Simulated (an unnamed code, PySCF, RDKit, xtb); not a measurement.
# C2H8CdN2: ranking a sample of isomers, part 2 of 2

Which of a sample of isomers of C2H8CdN2 is the most stable in the gas at 298.15 K, and what are its properties? The sample is small against all isomers, and the most stable one of this formula need not be in it. One structure proposed beforehand is put among the starts (marked given), to see whether the search confirms or beats it.

xtb, the unnamed code and PySCF; isolated molecules.

### 11 c024 at CCSD(T)/def2-SVP

input.yaml reads:

```yaml
basis:
  gaussian:
    orbitals: def2-SVP
crystal:
  periodic: [false, false, false]
  atoms:
    - {symbol: C, position_ang: [-1.047927, -1.378903, -1.282207]}
    - {symbol: C, position_ang: [0.562530, 2.841536, 1.294497]}
    - {symbol: Cd, position_ang: [0.189911, 0.967261, 0.439189]}
    - {symbol: N, position_ang: [-0.108019, -0.858944, -0.342362]}
    - {symbol: N, position_ang: [0.810690, -1.783403, 0.165957]}
    - {symbol: H, position_ang: [-1.682629, -2.189172, -0.855114]}
    - {symbol: H, position_ang: [-0.560780, -1.806111, -2.188774]}
    - {symbol: H, position_ang: [-1.728610, -0.582776, -1.626061]}
    - {symbol: H, position_ang: [0.724810, 2.743014, 2.378017]}
    - {symbol: H, position_ang: [1.354816, -2.208801, -0.593734]}
    - {symbol: H, position_ang: [0.324675, -2.559779, 0.629854]}
    - {symbol: H, position_ang: [1.454918, 3.303836, 0.847794]}
    - {symbol: H, position_ang: [-0.294364, 3.512228, 1.132942]}
total_charge: 0
correlation:
  method: ccsd_t
  frozen_orbitals: {Cd: 0, C: 1, "N": 1, H: 0}
```

Launch:

```console
$ dft run input.yaml --threads 2 --pin off --max-ram 6090MiB --events-out events.jsonl --progress --plain --runs-dir runs
```

Standard output (excerpt; [...] marks lines left out):

```text
Warning: RAYON_NUM_THREADS=2 ignored (pool sized by the plan → 2); use --threads N
Functional definition: HF
  name "HF"
[...]
1326 factors; integrals over basis functions are off by at most 1.3e-3 eV
[...]
mean field -9684.48787522 eV, -355.8983650325 hartree, gradient 2.4e-6 eV, S^2 0.000000; 0 other end points of the search recorded, 0 dependent functions left out
4 core orbitals not correlated: weight in the atoms' cores, before any rotation towards them, 1.000 or more for the frozen orbitals, at most 0.000 for the correlated occupied ones
reference -9684.48787522 eV, -355.8983650325 hartree; 23, 23 occupied and 100, 100 virtual orbitals, 1326 factors
second order -27.80499575 eV of doubles, -0.00000000 eV of singles
cycle   1  -27.82417858 eV  change   -1.9e-2 eV  update   1.2e-1
[...]
cycle  10  -28.63857384 eV  change   -2.2e-5 eV  update   3.2e-5
perturbative correction -0.81341257 eV, -0.0298923607 hartree
Total energy: -9713.93986162 eV, -356.9807055698 hartree
```

Run time: 42 s. Hardware: 2 threads of Arm Neoverse V2, shared host; peak memory 1 GiB.

### 12 The ranking

Energies in kcal/mol from c049a; G adds the thermal terms to the CCSD(T)/def2-SVP + MP2/def2-TZVPP - MP2/def2-SVP energy.

```csv
label,SMILES,spin,PBE0-D4/def2-SVP,HF/def2-SVP,MP2/def2-SVP,CCSD(T)/def2-SVP + MP2/def2-TZVPP - MP2/def2-SVP,G,share at equilibrium,T1
c049a,C[N](C)[Cd][NH2],singlet,0.0,0.0,0.0,0.0,0.0,100.0 %,0.016
c024,[CH3][Cd][N]([CH3])[NH2] ‡,singlet,17.3,19.7,20.4,21.0,20.2,< 0.1 %,0.014
c049at,[CH3][N][CH3].[NH2][Cd] ‡,triplet,40.6,19.1,50.3,46.5,45.3,< 0.1 %,0.018
```

‡ marks the bonded skeleton alone, with all bonds drawn single: no Lewis structure was assigned that passes a check against the bond lengths.

Lowest found: c049a, `C[N](C)[Cd][NH2]`, a singlet. Bond lengths: C1–N4 1.435 Å, C2–N4 1.434 Å, Cd3–N4 1.994 Å, Cd3–N5 1.996 Å, C1–H6 1.114 Å, C1–H7 1.112 Å, C1–H8 1.102 Å, C2–H9 1.114 Å, C2–H10 1.102 Å, C2–H11 1.112 Å, N5–H12 1.018 Å, N5–H13 1.018 Å. Some angles: C1–N4–C2 113.0°, C1–N4–Cd3 122.9°, C2–N4–Cd3 123.0°, N4–Cd3–N5 174.6°, N4–C1–H6 113.2°, N4–C1–H7 111.8°, N4–C1–H8 111.7°, N4–C2–H9 113.3°, N4–C2–H10 111.6°, N4–C2–H11 111.8°.

```xyz
13

C    -1.2236   -1.0410   -0.8296
C     0.7881   -1.5559    0.3565
Cd    0.2083    1.4085    0.2162
N    -0.0458   -0.5266   -0.1923
N     0.3566    3.3824    0.4732
H    -1.8845   -1.6104   -0.1376
H    -0.9725   -1.7371   -1.6596
H    -1.8349   -0.2347   -1.2662
H     0.2793   -2.1639    1.1385
H     1.6987   -1.1389    0.8163
H     1.1237   -2.2744   -0.4231
H     0.3182    3.6877    1.4436
H     1.1882    3.8044    0.0643
```

### 13 Density, orbitals and dipole (PBE0/def2-TZVPD)

input.yaml reads:

```yaml
basis:
  gaussian:
    orbitals: def2-TZVPD
crystal:
  periodic: [false, false, false]
  atoms:
    - {symbol: C, position_ang: [-1.223583, -1.040978, -0.829646]}
    - {symbol: C, position_ang: [0.788131, -1.555929, 0.356461]}
    - {symbol: Cd, position_ang: [0.208293, 1.408490, 0.216196]}
    - {symbol: "N", position_ang: [-0.045848, -0.526570, -0.192272]}
    - {symbol: N, position_ang: [0.356625, 3.382431, 0.473175]}
    - {symbol: H, position_ang: [-1.884483, -1.610427, -0.137623]}
    - {symbol: H, position_ang: [-0.972460, -1.737110, -1.659639]}
    - {symbol: H, position_ang: [-1.834853, -0.234729, -1.266240]}
    - {symbol: H, position_ang: [0.279316, -2.163898, 1.138531]}
    - {symbol: H, position_ang: [1.698746, -1.138929, 0.816276]}
    - {symbol: H, position_ang: [1.123735, -2.274447, -0.423132]}
    - {symbol: H, position_ang: [0.318186, 3.687698, 1.443618]}
    - {symbol: H, position_ang: [1.188215, 3.804387, 0.064295]}
hamiltonian:
  xc: pbe0
output:
  forces: true
  orbitals: {seedname: orbitals}
```

Launch:

```console
$ dft run input.yaml --threads 2 --pin off --max-ram 6090MiB --events-out events.jsonl --progress --plain --runs-dir runs
```

Standard output (excerpt; [...] marks lines left out):

```text
Warning: RAYON_NUM_THREADS=2 ignored (pool sized by the plan → 2); use --threads N
[... 2 set-up lines as earlier in the session ...]
[...]
1534 factors; their error is unknown
[...]
mean field -9744.57340518 eV, -358.1064675314 hartree, gradient 5.2e-5 eV, S^2 0.000000; 0 other end points of the search recorded, 0 dependent functions left out
[...]
reference -9744.57344712 eV, -358.1064690726 hartree; 27, 27 occupied and 233, 233 virtual orbitals, 1534 factors
Total energy: -9744.57344712 eV, -358.1064690726 hartree
Atom 0 at    -1.223583    -1.040978    -0.829646 Å, force    -0.293219    -0.125994    -0.144461 eV/Å
Atom 1 at     0.788131    -1.555929     0.356461 Å, force     0.199071    -0.256365     0.142952 eV/Å
Atom 2 at     0.208293     1.408490     0.216196 Å, force    -0.007997    -0.096905     0.002998 eV/Å
Atom 3 at    -0.045848    -0.526570    -0.192272 Å, force     0.036161     0.031957    -0.030209 eV/Å
Atom 4 at     0.356625     3.382431     0.473175 Å, force     0.128104     0.312798     0.107973 eV/Å
Atom 5 at    -1.884483    -1.610427    -0.137623 Å, force     0.179351     0.147161    -0.136087 eV/Å
Atom 6 at    -0.972460    -1.737110    -1.659639 Å, force    -0.020022     0.171586     0.202571 eV/Å
Atom 7 at    -1.834853    -0.234729    -1.266240 Å, force     0.165819    -0.198194     0.116687 eV/Å
Atom 8 at     0.279316    -2.163898     1.138531 Å, force     0.092530     0.168677    -0.187962 eV/Å
Atom 9 at     1.698746    -1.138929     0.816276 Å, force    -0.239084    -0.095859    -0.121245 eV/Å
Atom 10 at     1.123735    -2.274447    -0.423132 Å, force    -0.098728     0.191153     0.157062 eV/Å
Atom 11 at     0.318186     3.687698     1.443618 Å, force     0.038016    -0.108089    -0.227253 eV/Å
Atom 12 at     1.188215     3.804387     0.064295 Å, force    -0.180003    -0.141928     0.116975 eV/Å
Dipole moment:     0.161149     0.015546     0.135601 e Å
```

It took 9.3 s on 2 threads of Arm Neoverse V2, shared host; peak memory 0.77 GiB.

### 14 Electronic excitations (TD-PBE0/def2-SVPD)

An in-house driver calls PySCF's response routines at TD-PBE0/def2-SVPD; it has no typed input.

Standard output:

```text
coarse grid: 48584 points
cycle   1  E = -356.1149796735  dE = -1.227e+01  |g| = 2.379e+00  |ddm| = 1.008e+01
cycle   2  E = -308.8139165353  dE =  4.730e+01  |g| = 7.746e+00  |ddm| = 6.620e+01
cycle   3  E = -357.3149983116  dE = -4.850e+01  |g| = 1.171e+00  |ddm| = 6.645e+01
cycle   4  E = -357.5557507647  dE = -2.408e-01  |g| = 1.144e+00  |ddm| = 2.819e+00
cycle   5  E = -357.8477411296  dE = -2.920e-01  |g| = 2.989e-01  |ddm| = 1.319e+00
cycle   6  E = -357.8610390131  dE = -1.330e-02  |g| = 1.760e-01  |ddm| = 6.616e-01
cycle   7  E = -357.8677116361  dE = -6.673e-03  |g| = 5.255e-02  |ddm| = 3.259e-01
cycle   8  E = -357.8683127569  dE = -6.011e-04  |g| = 2.159e-02  |ddm| = 1.019e-01
cycle   9  E = -357.8684227100  dE = -1.100e-04  |g| = 4.013e-03  |ddm| = 3.034e-02
cycle  10  E = -357.8684278851  dE = -5.175e-06  |g| = 1.330e-03  |ddm| = 9.941e-03
final grid: 101784 points
cycle  11  E = -357.8684283961  dE =  3.442e-07  |g| = 1.850e-03  |ddm| = 6.224e-03
cycle  12  E = -357.8684266109  dE =  1.785e-06  |g| = 3.317e-03  |ddm| = 6.686e-03
cycle  13  E = -357.8684292055  dE = -2.595e-06  |g| = 3.679e-04  |ddm| = 4.454e-03
cycle  14  E = -357.8684292329  dE = -2.744e-08  |g| = 4.104e-05  |ddm| = 4.155e-04
cycle  15  E = -357.8684292332  dE = -3.255e-10  |g| = 9.948e-06  |ddm| = 6.007e-05
converged SCF energy = -357.8684292332

Static polarisability (au): isotropic 77.189, principal 59.841 68.326 103.401

Singlet excitations
state   eV       nm        f      main configurations
  1   3.6661    338.2   0.01210   H->L 0.98
  2   4.4309    279.8   0.00111   H->L+2 0.88, H->L+1 0.12
  3   4.6435    267.0   0.06139   H->L+1 0.84, H->L+2 0.11
  4   4.9886    248.5   0.08069   H-1->L 0.90
  5   5.4678    226.8   0.02577   H->L+3 0.98
  6   5.6933    217.8   0.00840   H-1->L+1 0.92
  7   6.0239    205.8   0.04009   H-1->L+2 0.84
  8   6.3073    196.6   0.01545   H->L+4 0.97

Triplet excitations (Tamm-Dancoff, eV): 3.3175 4.0710 4.2782
```

The roots found:

```csv
excited state,energy (eV),strength
1,3.666,0.0121
2,4.431,0.0011
3,4.644,0.0614
4,4.989,0.0807
5,5.468,0.0258
6,5.693,0.0084
7,6.024,0.0401
8,6.307,0.0155
```

### 15 The cation at the same geometry (PBE0/def2-TZVPD)

Changes to input.yaml since step 13:

```diff
@@ -1,4 +1,3 @@
 basis:
-  gaussian:
-    orbitals: def2-TZVPD
+  gaussian: {orbitals: def2-TZVPD}
 crystal:
@@ -9,3 +8,3 @@
     - {symbol: Cd, position_ang: [0.208293, 1.408490, 0.216196]}
-    - {symbol: "N", position_ang: [-0.045848, -0.526570, -0.192272]}
+    - {symbol: N, position_ang: [-0.045848, -0.526570, -0.192272]}
     - {symbol: N, position_ang: [0.356625, 3.382431, 0.473175]}
@@ -19,6 +18,4 @@
     - {symbol: H, position_ang: [1.188215, 3.804387, 0.064295]}
-hamiltonian:
-  xc: pbe0
-output:
-  forces: true
-  orbitals: {seedname: orbitals}
+total_charge: 1
+magnetization: {spin_polarized: true, initial_magnetization: 1}
+hamiltonian: {xc: pbe0}
```

Launch:

```console
$ dft run input.yaml --threads 2 --pin off --max-ram 6090MiB --events-out events.jsonl --progress --plain --runs-dir runs
```

Standard output:

```text
Warning: RAYON_NUM_THREADS=2 ignored (pool sized by the plan → 2); use --threads N
[... 2 set-up lines as earlier in the session ...]
  parameter a = 0.25
  parameter kappa = 0.804
  parameter beta = 0.06672455060314922
  exchange = (1 - a)*pbe_x(kappa = kappa, mu = beta*pi^2/3) + a*exact_x
  correlation = pbe_c(beta = beta)
1534 factors; their error is unknown
mean field evaluation 1: about -9704.9719 eV, gradient 8.4e1 eV
mean field evaluation 2: about -9570.3807 eV, gradient 1.7e2 eV
mean field evaluation 4: about -9729.9994 eV, gradient 4.0e1 eV
mean field evaluation 8: about -9737.2214 eV, gradient 9.2e-1 eV
mean field evaluation 16: about -9737.2847 eV, gradient 8.0e-3 eV
mean field evaluation 32: about -9736.7079 eV, gradient 3.5e0 eV
mean field -9737.28467496 eV, -357.8386116361 hartree, gradient 5.9e-5 eV, S^2 0.756057; 3 other end points of the search recorded, 0 dependent functions left out
reference -9737.28471499 eV, -357.8386131071 hartree; 27, 26 occupied and 233, 234 virtual orbitals, 1534 factors
Total energy: -9737.28471499 eV, -357.8386131071 hartree
```

It took 16 s on 2 threads of Arm Neoverse V2, shared host; peak memory 0.93 GiB.

Difference from the parent: 7.29 eV.

### 16 The anion at the same geometry (PBE0/def2-TZVPD)

Changes to input.yaml since step 15:

```diff
@@ -1,3 +1 @@
-basis:
-  gaussian: {orbitals: def2-TZVPD}
 crystal:
@@ -8,3 +6,3 @@
     - {symbol: Cd, position_ang: [0.208293, 1.408490, 0.216196]}
-    - {symbol: N, position_ang: [-0.045848, -0.526570, -0.192272]}
+    - {symbol: "N", position_ang: [-0.045848, -0.526570, -0.192272]}
     - {symbol: N, position_ang: [0.356625, 3.382431, 0.473175]}
@@ -18,4 +16,7 @@
     - {symbol: H, position_ang: [1.188215, 3.804387, 0.064295]}
-total_charge: 1
+basis:
+  gaussian: {orbitals: def2-TZVPD}
+total_charge: -1
 magnetization: {spin_polarized: true, initial_magnetization: 1}
 hamiltonian: {xc: pbe0}
+scf: {lower_state_search: off}
```

Launch:

```console
$ dft run input.yaml --threads 2 --pin off --max-ram 6090MiB --events-out events.jsonl --progress --plain --runs-dir runs
```

Standard output (excerpt; [...] marks lines left out):

```text
Warning: RAYON_NUM_THREADS=2 ignored (pool sized by the plan → 2); use --threads N
[... 2 set-up lines as earlier in the session ...]
[...]
1534 factors; their error is unknown
[...]
mean field -9743.91671279 eV, -358.0823345311 hartree, gradient 8.7e-6 eV, S^2 0.752018; 0 other end points of the search recorded, 0 dependent functions left out
reference -9743.91675865 eV, -358.0823362164 hartree; 28, 27 occupied and 232, 233 virtual orbitals, 1534 factors
Total energy: -9743.91675865 eV, -358.0823362164 hartree
Checks for a lower state left out: stability, starts, cluster_reference, orbital_swaps, neighbouring_geometries, increment
```

It took 11 s on 2 threads of Arm Neoverse V2, shared host; peak memory 0.85 GiB.

Parent less the species with the added electron: -0.66 eV. The extra electron isn't bound at this geometry, so the number measures the basis, not the molecule.

### 17 The triplet at the same geometry (PBE0/def2-TZVPD)

Changes to input.yaml since step 16:

```diff
@@ -6,4 +6,4 @@
     - {symbol: Cd, position_ang: [0.208293, 1.408490, 0.216196]}
-    - {symbol: "N", position_ang: [-0.045848, -0.526570, -0.192272]}
-    - {symbol: N, position_ang: [0.356625, 3.382431, 0.473175]}
+    - {symbol: N, position_ang: [-0.045848, -0.526570, -0.192272]}
+    - {symbol: "N", position_ang: [0.356625, 3.382431, 0.473175]}
     - {symbol: H, position_ang: [-1.884483, -1.610427, -0.137623]}
@@ -17,6 +17,8 @@
 basis:
-  gaussian: {orbitals: def2-TZVPD}
-total_charge: -1
-magnetization: {spin_polarized: true, initial_magnetization: 1}
-hamiltonian: {xc: pbe0}
-scf: {lower_state_search: off}
+  gaussian:
+    orbitals: def2-TZVPD
+magnetization:
+  spin_polarized: true
+  initial_magnetization: 2
+hamiltonian:
+  xc: {name: PBE0}
```

Launch:

```console
$ dft run input.yaml --threads 2 --pin off --max-ram 6090MiB --events-out events.jsonl --progress --plain --runs-dir runs
```

Standard output (excerpt; [...] marks lines left out):

```text
Warning: RAYON_NUM_THREADS=2 ignored (pool sized by the plan → 2); use --threads N
[... 7 set-up lines as earlier in the session ...]
1534 factors; their error is unknown
mean field evaluation 1: about -9726.2187 eV, gradient 5.9e1 eV
mean field evaluation 2: about -9672.4412 eV, gradient 1.0e2 eV
mean field evaluation 4: about -9740.5073 eV, gradient 9.6e0 eV
mean field evaluation 8: about -9741.1504 eV, gradient 2.3e-1 eV
mean field evaluation 16: about -9741.2093 eV, gradient 2.7e-3 eV
mean field evaluation 32: about -9741.2093 eV, gradient 2.4e-5 eV
mean field -9741.20929219 eV, -357.9828386590 hartree, gradient 2.4e-5 eV, S^2 2.007724; 7 other end points of the search recorded, 0 dependent functions left out
reference -9741.20935077 eV, -357.9828408118 hartree; 28, 26 occupied and 232, 234 virtual orbitals, 1534 factors
Total energy: -9741.20935077 eV, -357.9828408118 hartree
```

It took 26 s on 2 threads of Arm Neoverse V2, shared host; peak memory 0.94 GiB.

It lies 3.36 eV above the singlet.

### 18 Summary of results

This closing draws on all 2 parts.

| quantity | value |
| --- | --- |
| lowest structure found | C[N](C)[Cd][NH2], singlet |
| next finalist | [CH3][Cd][N]([CH3])[NH2] ‡, singlet, 20.2 kcal/mol higher in G |
| share at equilibrium, among the finalists | 100.0 % |
| funnel | 10 starts, 4 minima at GFN2-xTB, 6 screening runs, 3 relaxed, 3 ranked |
| dipole moment (PBE0/def2-TZVPD) | 1.01 D |
| HOMO energy (PBE0/def2-TZVPD) | -5.52 eV |
| LUMO energy (PBE0/def2-TZVPD) | -0.70 eV |
| HOMO–LUMO gap (PBE0/def2-TZVPD) | 4.82 eV |
| lowest excitation (TD-PBE0/def2-SVPD) | 3.67 eV (f = 0.012) |
| strongest of the states computed, same level | 4.99 eV (f = 0.081) |
| lowest triplet excitation, same level, Tamm-Dancoff | 3.32 eV |
| vertical ionisation energy | 7.29 eV |
| vertical electron affinity | -0.66 eV (unbound: the value depends on the basis) |
| vertical triplet less singlet | +3.36 eV |

What this shows: The search ends on `C[N](C)[Cd][NH2]`. The margin of 20.2 kcal/mol over the next finalist is beyond the usual error of the last level; it says nothing of structures that weren't ranked. PBE0-D4/def2-SVP, HF/def2-SVP and MP2/def2-SVP already put its bonding pattern lowest among the structures in one piece. Spin-orbit coupling, which matters for elements this heavy, is left out. The structure proposed beforehand is the winner. The search is not exhaustive (a finite list of starts, one conformer a finalist), so a lower isomer can't be ruled out. Only 1 drawn pattern was tried, so whole families of isomers are missing, and the result ranks this sample alone. The lowest isomer need not be the one that is made and kept in a bottle, which depends on barriers.

‡ marks the bonded skeleton alone, with all bonds drawn single: no Lewis structure was assigned that passes a check against the bond lengths.
